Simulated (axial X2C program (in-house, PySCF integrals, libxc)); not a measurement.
**AtN⁺: from the state search to constants**

Aim: find the lowest determinant of AtN⁺, scan the bond at several levels and fit the constants, once spin-free and once with spin–orbit coupling.

The runs use an in-house X2C program for linear molecules on PySCF integrals; all-electron X2C, At dyall-cv3z, N dyall-av3z.

All values are calculated.

## (1) Set-up

The input, task.json:

```json
{"zs": [85, 7], "q": 1, "bas": ["dyall-cv3z", "dyall-av3z"], "levels": ["PBE0", "HF", "BLYP"], "cc": true, "r0": 2.18, "thr": -1.0, "nmax": 90, "npts": 10, "nst": 2, "ntry": 6}
```

Keys: zs atomic numbers; q charge; bas basis sets; levels methods (HF also brings MP2); cc coupled cluster on or off; r0 starting distance in Å; thr threshold in hartree for freezing inner shells (an s shell follows its p shell); nmax most natural virtual spinors; npts points asked for on the curve; nst determinants followed; ntry starts of the search.

Command:

```
python so2c.py task.json out
```

Spin-free means the one-electron spin-free X2C Hamiltonian; two-component (2c) means X2C with spin–orbit coupling and atomic mean-field two-electron Coulomb and Gaunt terms. Basis: At dyall-cv3z contracted to [12s14p10d5f1g], N dyall-av3z contracted to [7s7p3d2f]; Gaussian nuclei, density fitting. Masses: At 209.987 u, N 14.003 u.

Notation: σ, π±, δ± give the projection m of an orbital's angular momentum (0, ±1, ±2), α and β its spin, Λ and M_S the sums; ω is the projection of a spinor's total angular momentum and Ω the sum. Logs are in hartree.

The results follow Hamiltonian by Hamiltonian and level by level.

## (2) Search for the lowest determinant

PBE0 moves the distance from 2.180 Å to 2.057 Å and compares determinants there.

Spin-free determinants:

```tsv
ΔE (eV)	state	open shells
0.00	M_S = 1/2, Λ = 1	beyond closed shells: π+α
0.92	M_S = 3/2, Λ = 1	beyond closed shells: 2 × π+α, π+β, 2 × π-α
1.75	M_S = 3/2, Λ = 0	beyond closed shells: σα, π+α, π-α
2.63	M_S = 1/2, Λ = 1	beyond closed shells: π+α, 2 × π+β, 2 × π-α
2.63	M_S = 1/2, Λ = 3	beyond closed shells: 2 × π+α, 2 × π+β, π-α
2.64	M_S = 1/2, Λ = 0	beyond closed shells: σβ, π+α, π-α
3.34	M_S = 1/2, Λ = 0	beyond closed shells: σα, π+β, π-α
```

Two-component determinants:

| ΔE (eV) | state | open shells |
| --- | --- | --- |
| 0.00 | Ω = 1/2 | excess of +ω over −ω: ω = 1/2 |
| 0.93 | Ω = 5/2 | excess of +ω over −ω: ω = -1/2, 2 × ω = 3/2 |
| 1.20 | Ω = 3/2 | excess of +ω over −ω: ω = 3/2 |
| 2.20 | Ω = 1/2 | excess of +ω over −ω: 2 × ω = -1/2, ω = 3/2 |
| 2.26 | Ω = 3/2 | excess of +ω over −ω: ω = 3/2 |
| 2.63 | Ω = 7/2 | excess of +ω over −ω: ω = 1/2, 2 × ω = 3/2 |
| 3.24 | Ω = 5/2 | excess of +ω over −ω: 2 × ω = 1/2, ω = 3/2 |

## (3) PBE0, spin-free

State followed: M_S = 1/2, Λ = 1 (beyond closed shells: π+α). The scan is laid around 2.057 Å, a first estimate of the minimum, and this SCF restarts from the orbitals of the search.

The SCF at the reference distance of 2.057 Å:

```text
spin-free X2C-1e  PBE0
basis functions 205  fitting functions 1109  grid points 5079
iter        total energy     max residual
   1     -22927.944462005     4.43e-05
   2     -22927.944462020     3.20e-05
   3     -22927.944462029     3.45e-05
   4     -22927.944462033     6.87e-06
converged
one-electron -31570.27149223  Coulomb 8916.67207682  exact exchange -105.24061283  xc functional -322.17222208  nuclear repulsion 153.06778828
```

Along the bond, energies from the lowest point:

| R (Å) | E (eV) | μ (D) | HOMO (eV) | LUMO (eV) | iterations |
| --- | --- | --- | --- | --- | --- |
| 1.790 | 0.4766 | -1.42 | -14.13 | -11.87 | 30 |
| 1.872 | 0.1259 | -1.13 | -14.28 | -12.10 | 24 |
| 1.934 | 0.0195 | -0.90 | -14.35 | -12.22 | 24 |
| 1.995 | 0.0000 | -0.69 | -14.40 | -12.31 | 23 |
| 2.057 | 0.0401 | -0.50 | -14.43 | -12.36 | 4 |
| 2.129 | 0.1372 | -0.28 | -14.46 | -12.39 | 23 |
| 2.201 | 0.2680 | -0.07 | -14.47 | -12.39 | 21 |
| 2.294 | 0.4609 | 0.20 | -14.46 | -12.37 | 24 |
| 2.407 | 0.7008 | 0.52 | -14.43 | -12.31 | 24 |
| 2.571 | 1.0079 | 0.89 | -14.37 | -12.23 | 27 |

Dipoles are positive if N is the positive end and refer to the centre of mass.

Outer orbitals at the reference distance:

| symmetry | occupied | ε (eV) | atomic character |
| --- | --- | --- | --- |
| σα | yes | -31.78 | 52% N s, 31% At s, 7% N p |
| σβ | yes | -30.94 | 60% At s, 22% N s, 11% N p |
| σα | yes | -27.24 | 46% At s, 34% N s, 8% At p |
| σβ | yes | -25.48 | 58% N s, 18% At s, 15% At p |
| π+α | yes | -17.73 | 78% N p, 18% At p |
| σα | yes | -17.54 | 58% N p, 31% At p, 7% N s |
| π-α | yes | -17.20 | 78% N p, 18% At p |
| σβ | yes | -16.70 | 50% N p, 36% At p, 11% N s |
| π-β | yes | -16.06 | 80% At p, 13% N p, 5% N d |
| π+β | yes | -16.06 | 80% At p, 13% N p, 5% N d |
| π+α | yes | -14.43 | 72% At p, 20% N p, 4% N d |
| π-α | no | -12.36 | 71% At p, 20% N p, 5% N d |
| π-β | no | -10.01 | 80% N p, 10% At p, 7% At d |
| π+β | no | -10.01 | 80% N p, 10% At p, 7% At d |
| σα | no | -8.79 | 47% At p, 27% N p, 13% At d |

PBE0 fields in the half plane through the axis: z from -2.4 to 4.2 Å across, distance from the axis 0.15 to 2.25 Å upwards; At lies at z = 0 and N at z = 2.057 Å; the ELF is damped to zero where the density is low.

log10 density (e/bohr³). Ten even steps from '0' (-5.62 ) to '9' (1.99 ):
```
11222333333322222111000
11223344444333332221100
12233444444443333332210
22334455555444444433221
23344555655555555443321
23345566666555665544322
23445667876666666654332
23445678987666787654332
```

ELF. Ten even steps from '0' (0.00 ) to '9' (0.92 ):
```
00000122321000000000000
00001355553200000000000
00013577775310001100000
00125778776421234321000
00136776556534577753100
00246643433456899985200
00246546673368889996300
00256463535378176997310
```

Re = 1.981 Å, ωe = 591 cm⁻¹, ωexe = 4.12 cm⁻¹, Be = 0.3271 cm⁻¹, De = 2.02 eV, μ = -0.74 D. ⟨S²⟩ = 1.12 against 0.75 for a pure state, so this determinant mixes spins.

## (4) HF, spin-free

Output at 2.057 Å:

```text
spin-free X2C-1e  HF
basis functions 205  fitting functions 1109  grid points 5079
iter        total energy     max residual
   1     -22921.494078447     6.98e-01
   2     -22921.542381934     3.09e-02
   3     -22921.551569207     9.63e-02
   4     -22921.554801481     5.45e-02
   5     -22921.556005921     7.63e-03
   6     -22921.556691553     2.52e-02
   7     -22921.557119873     2.08e-02
   8     -22921.557420410     4.39e-03
   9     -22921.557479715     1.63e-03
  10     -22921.557492168     1.59e-03
  11     -22921.557493571     3.66e-04
  12     -22921.557493922     2.21e-04
  13     -22921.557493965     1.25e-04
  14     -22921.557493973     1.11e-05
  15     -22921.557493974     1.05e-05
  16     -22921.557493975     4.52e-06
  17     -22921.557493975     4.28e-07
converged
one-electron -31569.94683542  Coulomb 8916.52370876  exact exchange -421.20215559  xc functional 0.00000000  nuclear repulsion 153.06778828
```

No constants are quoted: the lowest point is the long end of the scan.

## (5) BLYP, spin-free

The SCF at the reference distance of 2.057 Å:

```text
spin-free X2C-1e  BLYP
basis functions 205  fitting functions 1109  grid points 5079
iter        total energy     max residual
   1     -22929.510024239     3.19e-01
   2     -22929.517577139     3.78e-02
   3     -22929.521917786     1.17e-01
   4     -22929.523307835     1.32e-02
   5     -22929.523522832     1.88e-02
   6     -22929.523628896     8.59e-04
   7     -22929.523634869     2.67e-03
   8     -22929.523637480     2.97e-04
   9     -22929.523637611     2.79e-04
  10     -22929.523637656     8.27e-06
  11     -22929.523637656     7.38e-06
converged
one-electron -31569.03050820  Coulomb 8915.37403356  exact exchange 0.00000000  xc functional -428.93495130  nuclear repulsion 153.06778828
```

Re = 1.988 Å, ωe = 663 cm⁻¹, ωexe = 5.45 cm⁻¹, Be = 0.3249 cm⁻¹, De = 2.85 eV, μ = -0.90 D. ⟨S²⟩ = 0.85 against 0.75 for a pure state, so this determinant mixes spins.

## (6) Correlated methods, spin-free

Correlated methods: 11 electrons correlated (frozen shells, counted by type: At 5 s, 4 p, 3 d, 1 f; N 1 s), 233 virtual spinors in MP2, 90 natural virtuals in coupled cluster.

Output of the correlated part at 2.057 Å:

```text
correlated 11  virtual 233  natural virtual 90  E(MP2) -0.233228769  MP2 remainder -0.009413648
iter   CCSD correlation   residual
   1     -0.244288077   1.24e-01
   2     -0.254119588   7.01e-02
   3     -0.259493928   4.66e-02
   4     -0.262906428   3.26e-02
   5     -0.264800466   1.91e-02
   6     -0.265376204   1.16e-02
   7     -0.265679679   6.29e-03
   8     -0.265689552   2.89e-03
   9     -0.265704714   1.43e-03
  10     -0.265732789   7.40e-04
  11     -0.265728425   4.07e-04
  12     -0.265736521   2.09e-04
  13     -0.265733417   1.20e-04
  14     -0.265735261   7.23e-05
  15     -0.265736321   3.34e-05
  16     -0.265736874   1.58e-05
  17     -0.265737075   6.97e-06
  18     -0.265737149   2.90e-06
  19     -0.265737149   1.33e-06
(T) -0.013321081  T1 0.0853  D1 0.1865  max T2 0.118
```

T1 in the output is the amplitude norm over the root of the electron number; divide by √2 for the Lee–Taylor value.

MP2: No constants are quoted: the reference is strongly spin-contaminated.

CCSD: Re = 2.004 Å, ωe = 550 cm⁻¹, ωexe = 6.32 cm⁻¹, Be = 0.3198 cm⁻¹, De = 1.31 eV. T1 at Re = 0.063 (Lee–Taylor, the printed value over √2).

CCSD(T): Re = 1.981 Å, ωe = 597 cm⁻¹, ωexe = 7.32 cm⁻¹, Be = 0.3271 cm⁻¹, De = 1.57 eV. T1 at Re = 0.065 (Lee–Taylor, the printed value over √2).

## (7) A higher determinant, spin-free

State: M_S = 3/2, Λ = 1 (beyond closed shells: 2 × π+α, π+β, 2 × π-α).

Output at the reference distance:

```text
spin-free X2C-1e  PBE0
basis functions 205  fitting functions 1109  grid points 5079
iter        total energy     max residual
   1     -22927.910718407     5.09e-05
   2     -22927.910718438     4.24e-05
   3     -22927.910718440     4.76e-05
   4     -22927.910718448     1.11e-05
converged
one-electron -31570.00008538  Coulomb 8916.49123868  exact exchange -105.26318229  xc functional -322.20647774  nuclear repulsion 153.06778828
```

| R (Å) | E above the lowest PBE0 point (eV) |
| --- | --- |
| 1.790 | 2.614 |
| 1.872 | 1.800 |
| 1.934 | 1.396 |
| 1.995 | 1.126 |
| 2.057 | 0.958 |
| 2.129 | 0.862 |
| 2.201 | 0.846 |
| 2.294 | 0.907 |
| 2.407 | 1.058 |

Re = 2.182 Å, ωe = 500 cm⁻¹, ωexe = 3.26 cm⁻¹, Be = 0.2697 cm⁻¹, μ = -0.18 D. Te = 0.85 eV.

## (8) The spin-free curves together

Energy (eV) of the followed determinant, spin-free, from each level's lowest point:

```csv
R (Å),PBE0,HF,MP2 (spin-contaminated),CCSD,CCSD(T),BLYP
1.790,0.477,1.729,0.633,0.557,0.506,0.614
1.872,0.126,1.124,0.212,0.172,0.133,0.179
1.934,0.019,0.835,0.051,0.042,0.020,0.035
1.995,0.000,0.640,0.000,0.000,0.000,0.000
2.057,0.040,0.502,0.038,0.018,0.040,0.044
2.129,0.137,0.378,0.141,0.086,0.132,0.160
2.201,0.268,0.278,0.247,0.184,0.252,0.319
2.294,0.461,0.173,0.359,n/a,n/a,0.553
2.407,0.701,0.079,0.460,n/a,n/a,0.851
2.571,1.008,0.000,0.571,n/a,n/a,1.259
```

## (9) PBE0, 2c

State followed: Ω = 1/2 (excess of +ω over −ω: ω = 1/2). The scan is laid around 2.057 Å, a first estimate of the minimum, and this SCF restarts from the orbitals of the search.

Output at 2.057 Å:

```text
two-component X2C + atomic mean field  PBE0
basis functions 205  fitting functions 1109  grid points 5079
iter        total energy     max residual
   1     -22939.007204973     4.00e-05
   2     -22939.007204974     5.95e-06
converged
one-electron -31557.24205445  Coulomb 8915.74585865  exact exchange -105.26299715  xc functional -322.34252787  nuclear repulsion 153.06778828  atomic mean-field constant -22.97327243
```

Along the bond, energies from the lowest point:

```
R (Å)  E (eV)  μ (D)  HOMO (eV)  LUMO (eV)  iterations
1.790  0.7333  -1.77     -14.43     -11.12          30
1.872  0.2828  -1.52     -14.59     -11.25          24
1.934  0.1039  -1.33     -14.67     -11.32          26
1.995  0.0185  -1.15     -14.72     -11.37          27
2.057  0.0000  -0.97     -14.75     -11.40           2
2.129  0.0376  -0.77     -14.74     -11.42          23
2.201  0.1177  -0.59     -14.69     -11.42          23
2.294  0.2566  -0.35     -14.60     -11.41          27
2.407  0.4438  -0.05     -14.45     -11.38          28
2.571  0.6874   0.33     -14.29     -11.33          30
```

Dipoles are positive if N is the positive end and refer to the centre of mass.

Outer spinors at the reference distance:

```tsv
ω	occupied	ε (eV)	atomic character	λ mixture
-1/2	yes	-31.45	50% N s, 33% At s, 8% N p	100% σ
1/2	yes	-30.70	61% At s, 20% N s, 11% N p	100% σ
-1/2	yes	-26.99	44% At s, 35% N s, 8% At p	100% σ
1/2	yes	-25.12	58% N s, 17% At p, 17% At s	100% σ
-1/2	yes	-18.37	66% At p, 24% N p, 5% N s	51% π, 49% σ
1/2	yes	-18.24	52% At p, 39% N p, 5% N s	76% π, 24% σ
-3/2	yes	-16.78	84% N p, 12% At p	100% π
1/2	yes	-16.50	69% N p, 21% At p, 6% N s	52% σ, 48% π
-1/2	yes	-16.24	49% At p, 43% N p, 3% N s	54% σ, 46% π
3/2	yes	-15.08	76% At p, 17% N p, 5% N d	100% π
1/2	yes	-14.75	51% At p, 40% N p, 3% N d	72% π, 28% σ
-3/2	no	-11.40	76% At p, 14% N p, 5% N d	100% π
-1/2	no	-9.62	85% N p, 7% At d, 5% At p	97% π, 3% σ
3/2	no	-9.51	77% N p, 13% At p, 7% At d	100% π
-1/2	no	-8.45	48% At p, 27% N p, 13% At d	94% σ, 6% π
```

PBE0 fields in the half plane through the axis: z from -2.4 to 4.2 Å across, distance from the axis 0.15 to 2.25 Å upwards; At lies at z = 0 and N at z = 2.057 Å; the ELF is damped to zero where the density is low.

log10 density (e/bohr³). Ten even steps from '0' (-5.55 ) to '9' (1.99 ):
```
01122333333322222111000
11223334443333332221100
12233444444443333332210
22334455555444444433211
23344555655555555443321
23345566666555565544322
23445667876666666654332
23445678987666786654332
```

ELF. Ten even steps from '0' (0.00 ) to '9' (0.92 ):
```
00000112221000000000000
00001345543100000000000
00013567765310011100000
00125677776421234421000
00146776555434677753100
00246644434446899985200
00256546674368889996310
00256463535368176997410
```

Re = 2.047 Å, ωe = 522 cm⁻¹, ωexe = 3.97 cm⁻¹, Be = 0.3065 cm⁻¹, De = 1.46 eV, μ = -1.00 D.

## (10) HF, 2c

Output at 2.057 Å:

```text
two-component X2C + atomic mean field  HF
basis functions 205  fitting functions 1109  grid points 5079
iter        total energy     max residual
   1     -22932.453668556     1.16e+00
   2     -22932.499323346     2.51e-02
   3     -22932.506062746     1.22e-01
   4     -22932.508310854     6.11e-02
   5     -22932.509189100     5.56e-03
   6     -22932.509935689     4.48e-02
   7     -22932.510522773     4.11e-02
   8     -22932.510791745     1.40e-02
   9     -22932.510850416     1.21e-03
  10     -22932.510855320     1.61e-03
  11     -22932.510855778     3.91e-04
  12     -22932.510855892     2.16e-04
  13     -22932.510855919     1.73e-04
  14     -22932.510855927     1.95e-05
  15     -22932.510855929     2.10e-05
  16     -22932.510855929     1.09e-05
  17     -22932.510855929     5.96e-07
converged
one-electron -31557.07984646  Coulomb 8915.74473873  exact exchange -421.27026405  xc functional 0.00000000  nuclear repulsion 153.06778828  atomic mean-field constant -22.97327243
```

No constants are quoted: the lowest point is the long end of the scan.

## (11) BLYP, 2c

Output at 2.057 Å:

```text
two-component X2C + atomic mean field  BLYP
basis functions 205  fitting functions 1109  grid points 5079
iter        total energy     max residual
   1     -22940.620940042     3.79e-01
   2     -22940.629714421     2.44e-02
   3     -22940.631148273     1.21e-01
   4     -22940.632622385     1.49e-02
   5     -22940.632724605     1.56e-02
   6     -22940.632807113     3.68e-04
   7     -22940.632809305     1.45e-03
   8     -22940.632810574     2.31e-04
   9     -22940.632810629     1.65e-04
  10     -22940.632810650     5.63e-06
  11     -22940.632810650     5.06e-06
converged
one-electron -31555.97449895  Coulomb 8914.42964911  exact exchange 0.00000000  xc functional -429.18247666  nuclear repulsion 153.06778828  atomic mean-field constant -22.97327243
```

Re = 2.049 Å, ωe = 552 cm⁻¹, ωexe = 4.75 cm⁻¹, Be = 0.3059 cm⁻¹, De = 2.08 eV, μ = -1.12 D.

## (12) MP2 and beyond, 2c

Correlated methods: 11 electrons correlated (frozen shells, counted by type: At 5 s, 4 p, 3 d, 1 f; N 1 s), 233 virtual spinors in MP2, 90 natural virtuals in coupled cluster.

Output of the correlated part at 2.057 Å:

```text
correlated 11  virtual 233  natural virtual 90  E(MP2) -0.228476034  MP2 remainder -0.009470770
iter   CCSD correlation   residual
   1     -0.239336706   1.19e-01
   2     -0.248881920   6.58e-02
   3     -0.253774041   4.23e-02
   4     -0.256686570   2.75e-02
   5     -0.257861119   1.34e-02
   6     -0.258086847   7.07e-03
   7     -0.258198464   3.51e-03
   8     -0.258180598   1.59e-03
   9     -0.258186766   7.58e-04
  10     -0.258197489   3.59e-04
  11     -0.258196675   1.79e-04
  12     -0.258199232   7.51e-05
  13     -0.258198518   3.23e-05
  14     -0.258199320   1.71e-05
  15     -0.258199774   7.65e-06
  16     -0.258200062   4.21e-06
  17     -0.258200207   2.15e-06
  18     -0.258200246   9.30e-07
  19     -0.258200256   4.33e-07
(T) -0.011486965  T1 0.0736  D1 0.1342  max T2 0.081
```

MP2: No constants are quoted: the reference is strongly spin-contaminated.

CCSD: Re = 2.071 Å, ωe = 488 cm⁻¹, ωexe = 9.68 cm⁻¹, Be = 0.2994 cm⁻¹, De = 0.748 eV. T1 at Re = 0.052 (Lee–Taylor, the printed value over √2).

CCSD(T): Re = 2.055 Å, ωe = 517 cm⁻¹, ωexe = 7.61 cm⁻¹, Be = 0.3042 cm⁻¹, De = 0.943 eV. T1 at Re = 0.052 (Lee–Taylor, the printed value over √2).

## (13) A higher determinant, 2c

State: Ω = 5/2 (excess of +ω over −ω: ω = -1/2, 2 × ω = 3/2).

Output at the reference distance:

```text
two-component X2C + atomic mean field  PBE0
basis functions 205  fitting functions 1109  grid points 5079
iter        total energy     max residual
   1     -22938.973080941     2.76e-05
   2     -22938.973080941     3.52e-06
converged
one-electron -31557.26883751  Coulomb 8915.85740779  exact exchange -105.28311260  xc functional -322.37305447  nuclear repulsion 153.06778828  atomic mean-field constant -22.97327243
```

```csv
R (Å),E above the lowest PBE0 point (eV)
1.790,2.819
1.872,1.930
1.934,1.471
1.995,1.147
2.057,0.929
2.129,0.775
2.201,0.705
2.294,0.698
2.407,0.764
```

No constants are quoted: too few points lie around the minimum for a second fit to confirm the first.

## (14) The 2c curves together

Energy (eV) of the followed determinant, 2c, from each level's lowest point:

```csv
R (Å),PBE0,HF,MP2 (spin-contaminated),CCSD,CCSD(T),BLYP
1.790,0.733,2.159,0.804,n/a,n/a,0.840
1.872,0.283,1.494,0.303,0.351,0.315,0.329
1.934,0.104,1.165,0.091,0.147,0.122,0.123
1.995,0.018,0.934,0.000,0.038,0.026,0.023
2.057,0.000,0.761,0.009,0.000,0.000,0.000
2.129,0.038,0.597,0.076,0.016,0.030,0.040
2.201,0.118,0.456,0.144,0.069,0.100,0.127
2.294,0.257,0.301,0.204,0.162,0.217,0.280
2.407,0.444,0.151,0.244,n/a,n/a,0.495
2.571,0.687,0.000,0.276,n/a,n/a,0.814
```

The whole job took 3.2 min on 1 thread of AMD EPYC 9R45 (Zen 5), shared host; peak memory 0.76 GiB.

## (15) Constants

Lowest determinant that the search found at its distance, spin-free: M_S = 1/2, Λ = 1 (beyond closed shells: π+α).

Lowest determinant that the search found at its distance, 2c: Ω = 1/2 (excess of +ω over −ω: ω = 1/2).

| Hamiltonian | level | Re (Å) | ωe (cm⁻¹) | De (eV) | μ (D) |
| --- | --- | --- | --- | --- | --- |
| spin-free | PBE0 | 1.981 | 591 | 2.02 | -0.74 |
| spin-free | CCSD | 2.004 | 550 | 1.31 | n/a |
| spin-free | CCSD(T) | 1.981 | 597 | 1.57 | n/a |
| spin-free | BLYP | 1.988 | 663 | 2.85 | -0.90 |
| 2c | PBE0 | 2.047 | 522 | 1.46 | -1.00 |
| 2c | CCSD | 2.071 | 488 | 0.748 | n/a |
| 2c | CCSD(T) | 2.055 | 517 | 0.943 | n/a |
| 2c | BLYP | 2.049 | 552 | 2.08 | -1.12 |

Dipoles are positive if N is the positive end and refer to the centre of mass. No constants: spin-free HF (the lowest point is the long end of the scan); spin-free MP2 (the reference is strongly spin-contaminated); 2c HF (the lowest point is the long end of the scan); 2c MP2 (the reference is strongly spin-contaminated). Spin-free ⟨S²⟩ is off its pure value at PBE0 1.12, BLYP 0.85.

Time per point (s) on 1 thread of AMD EPYC 9R45 (Zen 5), shared host (2c runs; CCSD comes with the CCSD(T) run); the times are rough: PBE0 1.5, CCSD(T) 5.8, BLYP 0.52.

What this shows: At CCSD(T), going from spin-free to two-component changes Re by +73 mÅ, ωe by -13.4 %; at least one of these shifts is too large to ignore. De moves by -0.63 eV; both De rest on single-determinant atoms, which can miss part of an open shell's spin–orbit lowering.

De refers to At+ + N, each in the lowest determinant found, which need not be this curve's own limit. The state is a single determinant with fixed occupations, the lowest that a limited PBE0 search found. Dissociation energies refer to the lowest single-determinant-based atoms at the same level and basis. Density functionals use the spin component along the axis (collinear). Coupled cluster ran in a truncated set of natural virtual spinors; the MP2 energy of the rest was added. The spin-free determinant is spin-contaminated at some levels. With the outer-core shells frozen, correlated bond lengths of heavy atoms tend to come out a few hundredths of an ångström too long. T1 at Re is 0.065 (Lee–Taylor), above the customary mark of 0.02.
